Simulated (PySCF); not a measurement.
# C9H9FeO2+: ligand-field states, spin distribution, part 2 of 2

PySCF 2.14.0. Atoms count from 0. The steps go on from the part before.

### 5 Ligand-field states: state-averaged CASSCF (avg hs)

The job: settings as JSON, then the geometry in Å.

```
{"job": {"kind": "lf", "basis": {"metal": "x2c-TZVPall", "ligand": "x2c-SVPall"}, "nevpt": true, "tol": 5, "avg": "hs"}, "charge": 1, "metal": "Fe", "open_shell": "d6"}
Fe     0.000000     0.000000     0.000000
C      0.841205    -0.000000     1.942213
C     -0.294986    -0.849335     1.923845
C     -1.437640    -0.060419     1.573554
C     -0.994348     1.280985     1.404843
C      0.407128     1.329422     1.615475
H      1.860768    -0.304298     2.175038
H     -0.294268    -1.918125     2.134376
H     -2.462001    -0.418793     1.487944
H     -1.622240     2.125584     1.123010
H      1.038345     2.215242     1.563730
C     -0.298509    -1.638028    -0.696424
O     -0.478891    -2.688087    -1.090385
C      1.662414     0.102426    -0.693609
O      2.727234     0.157905    -1.085712
C     -0.383958     1.466478    -1.608782
C     -1.451312     0.595671    -1.558990
H     -0.402526     2.424891    -1.086480
H      0.353016     1.382814    -2.411112
H     -1.563378    -0.179518    -2.320959
H     -2.355222     0.833254    -0.995568
```

Method: state-averaged CASSCF of the metal d shell, SC-NEVPT2 on the averaged canonical orbitals, state-interaction spin-orbit coupling.

The program printed:

```text
basis functions 247, electrons 104, active (6e, 5o)
stage 1: DIIS on the effective Fock matrix, level shift 0.30
cycle   1  E = -1760.6391823329  dE = -1.761e+03  max|g| = 2.172e+00
cycle   2  E = -1761.9735762852  dE = -1.334e+00  max|g| = 1.795e+00
cycle   3  E = -1756.3939380035  dE =  5.580e+00  max|g| = 3.303e+00
cycle   4  E = -1763.4900336598  dE = -7.096e+00  max|g| = 1.195e+00
cycle   5  E = -1765.3568316977  dE = -1.867e+00  max|g| = 5.606e-01
cycle   6  E = -1766.2610177126  dE = -9.042e-01  max|g| = 2.059e-01
cycle   7  E = -1766.3605399386  dE = -9.952e-02  max|g| = 1.110e-01
cycle   8  E = -1766.3805908025  dE = -2.005e-02  max|g| = 6.627e-02
cycle   9  E = -1766.3919602927  dE = -1.137e-02  max|g| = 4.005e-02
cycle  10  E = -1766.4026970590  dE = -1.074e-02  max|g| = 3.514e-02
cycle  11  E = -1766.4148244827  dE = -1.213e-02  max|g| = 4.706e-02
cycle  12  E = -1766.4157989919  dE = -9.745e-04  max|g| = 7.462e-02
cycle  13  E = -1766.4030517231  dE =  1.275e-02  max|g| = 1.078e-01
cycle  14  E = -1766.3904794691  dE =  1.257e-02  max|g| = 1.010e-01
cycle  15  E = -1766.3634556393  dE =  2.702e-02  max|g| = 1.458e-01
stage 2: quasi-Newton rotations from the point of smallest gradient
cycle  17  E = -1766.4141608123  dE = -1.146e-02  max|g| = 5.372e-02
cycle  18  E = -1766.4564360283  dE = -4.228e-02  max|g| = 7.595e-02
cycle  20  E = -1766.4642638455  dE = -7.828e-03  max|g| = 8.467e-02
cycle  21  E = -1766.4912873597  dE = -2.702e-02  max|g| = 4.886e-02
cycle  23  E = -1766.4973026855  dE = -6.015e-03  max|g| = 6.595e-02
cycle  24  E = -1766.5013134902  dE = -4.011e-03  max|g| = 6.579e-03
cycle  25  E = -1766.5016977275  dE = -3.842e-04  max|g| = 3.933e-03
cycle  26  E = -1766.5018600464  dE = -1.623e-04  max|g| = 2.319e-03
cycle  27  E = -1766.5018929449  dE = -3.290e-05  max|g| = 1.279e-03
cycle  28  E = -1766.5019066225  dE = -1.368e-05  max|g| = 5.605e-04
cycle  29  E = -1766.5019093492  dE = -2.727e-06  max|g| = 2.506e-04
cycle  30  E = -1766.5019098626  dE = -5.134e-07  max|g| = 1.246e-04
cycle  31  E = -1766.5019099942  dE = -1.317e-07  max|g| = 6.435e-05
cycle  32  E = -1766.5019100224  dE = -2.814e-08  max|g| = 2.469e-05
cycle  33  E = -1766.5019100314  dE = -9.023e-09  max|g| = 1.116e-05
cycle  34  E = -1766.5019100327  dE = -1.304e-09  max|g| = 6.698e-06
converged average energy = -1766.5019100327

 mult deg   label        CASSCF/cm-1   NEVPT2/cm-1
   1   1   1G                  0.0           0.0
   3   1   3H               6778.4       16541.6
   3   1   3H               7171.1       16742.0
   3   1   3H              11795.5       22428.1
   3   1   3H              11894.6       22661.8
   1   1   1I              15691.4       24927.9
   1   1   1I              16096.3       25314.7
   3   1   3G              16266.9       26292.4
   5   1   5D               6687.3       27972.9
   5   1   5D               7451.3       28925.9
   3   1   3G              19169.3       28955.5
   1   1   1I              22755.3       30840.7
   1   1   1I              20649.6       31053.2
   5   1   5D              10152.2       32022.0
   1   1   1I              30958.1       40523.9
   3   1   3H              24238.6       42029.5
   1   1   1I              33449.5       43362.4
   3   1   3H              27422.4       46259.3
   3   1   3H              27915.7       46824.0
   3   1   3H              29174.2       47788.6
   3   1   3G              30604.8       48148.1
   3   1   3P              30217.0       48291.7
   3   1   3H              29683.5       48900.8
   3   1   3G              33466.8       49682.0
   3   1   3G              31986.8       50015.2
   3   1   3G              32862.1       51002.0
   1   1   1G              34238.9       51030.3
   1   1   1I              34856.4       51344.0
   3   1   3G              33595.5       51433.7
   3   1   3G              34670.0       52846.7
   1   1   1I              38173.6       53589.0
   1   1   1I              36905.3       53884.8
   3   1   3F              36603.6       53913.0
   3   1   3D              37833.8       54061.3
   1   1   1I              40664.1       55357.6
   5   1   5D              28549.9       57189.1
   1   1   1I              41060.4       57914.4
   1   1   1I              40848.1       58089.5
   1   1   1D              47094.6       61442.3
   1   1   1G              43776.3       61920.7
   5   1   5D              32717.2       61934.8
   1   1   1G              44594.0       62035.2
   1   1   1F              47476.5       62086.0
   1   1   1G              46610.9       62940.2
   1   1   1F              48976.1       64355.5
   3   1   3F              44987.1       65653.3
   3   1   3F              50798.2       69461.3
   3   1   3F              50680.6       69575.9
   1   1   1G              54158.4       70715.5
   3   1   3H              48305.3       71059.2
   1   1   1G              54726.8       72302.3
   3   1   3H              47425.6       72517.5
   3   1   3H              48787.9       73454.1
   3   1   3P              57441.1       75470.9
   3   1   3H              51435.1       75512.1
   3   1   3G              53309.0       75557.9
   3   1   3H              52829.2       77019.6
   3   1   3G              52729.7       77161.7
   1   1   1G              61979.0       77936.6
   3   1   3F              64020.0       79958.3

spin-orbit levels / cm-1
      0.00  x1  1G 1.00
  16373.57  x1  3H 0.67 3H 0.32
  16376.55  x1  3H 0.68 3H 0.32
  16546.76  x1  3H 1.00
  16746.62  x1  3H 1.00
  16926.29  x1  3H 0.68 3H 0.32
  16933.12  x1  3H 0.67 3H 0.32
  22322.57  x1  3H 0.78 3H 0.21
  22329.72  x1  3H 0.77 3H 0.22
  22393.50  x1  3H 0.96
  22652.05  x1  3H 0.99
  22750.90  x1  3H 0.76 3H 0.23
  22755.20  x1  3H 0.77 3H 0.23
  24967.46  x1  1I 0.97
  25330.44  x1  1I 0.97
  26298.84  x1  3G 0.99
  26324.97  x1  3G 0.98
  26344.75  x1  3G 0.97
  27934.34  x1  5D 0.93 5D 0.05
  27943.05  x1  5D 0.92 5D 0.06
  27945.78  x1  5D 0.94 3G 0.03
  27973.74  x1  5D 0.95
  27973.95  x1  5D 0.95
  28927.28  x1  5D 0.52 3G 0.46
  28935.22  x1  5D 0.59 3G 0.39
  28967.64  x1  3G 0.53 5D 0.42 5D 0.04
  28988.79  x1  5D 0.88 3G 0.10
  29009.53  x1  5D 0.86 3G 0.09 5D 0.04
  29089.19  x1  3G 0.54 5D 0.41 5D 0.04
  29125.83  x1  5D 0.57 3G 0.35 5D 0.07
```

Wall time 46 s (1 thread of Arm Neoverse V2, shared host); peak memory 0.84 GiB.

Warnings kept with the result: strongly covalent, metal-shell active space is small for this complex.

From this job:

```
             quantity     value
spin-orbit constant ζ  381 cm⁻¹
```

Powder susceptibility:

```
T (K)  χT (cm³ K/mol)  μ(eff)
    2           0.000    0.04
   20           0.002    0.13
  100           0.011    0.29
  300           0.032    0.50
```

### 6 The runs side by side

From the NEVPT2 states (cm⁻¹; the spread is that of the fitted one-electron ligand-field levels):

```
step   setting  ground state   next state  orbital spread  Racah B    ζ  μ(eff), 300 K
   3  as given            1G  3H at 21767           33520     1032  364           0.43
   5    avg hs            1G  3H at 16542           29404     1002  381           0.50
```

### 7 What came out

What follows sums up all 2 parts.

| quantity | value |
| --- | --- |
| point group | C1 |
| rotational constants (main isotopes) | 1.06, 0.92, 0.84 GHz |
| spin-orbit constant ζ (step 3, state-averaged CASSCF) | 364 cm⁻¹ |
| ground multiplicity, μ(eff) at 300 K (step 3, 9 donors at 1.80 to 2.21 Å) | 1, 0.43 μB |
| ground multiplicity, μ(eff) at 300 K (step 5, 9 donors at 1.80 to 2.21 Å) | 1, 0.50 μB |

Over 11 steps the energy fell by 0.393 eV; of the close pairs, Fe0–C4 changed most, 2.263 to 2.146 Å. In step 3, χT goes from 0.00 at 2 K to 0.02 cm³ K/mol at 300 K: the ground level is non-magnetic, and only a small temperature-independent term remains. The spread of the ligand-field levels runs from 29404 cm⁻¹ (avg hs) to 33520 cm⁻¹ (as given); μ(eff) at 300 K: 0.43 to 0.50 μB. The bonding is strongly covalent, and an active space of the metal's shell alone is small for it, so these values are rough.
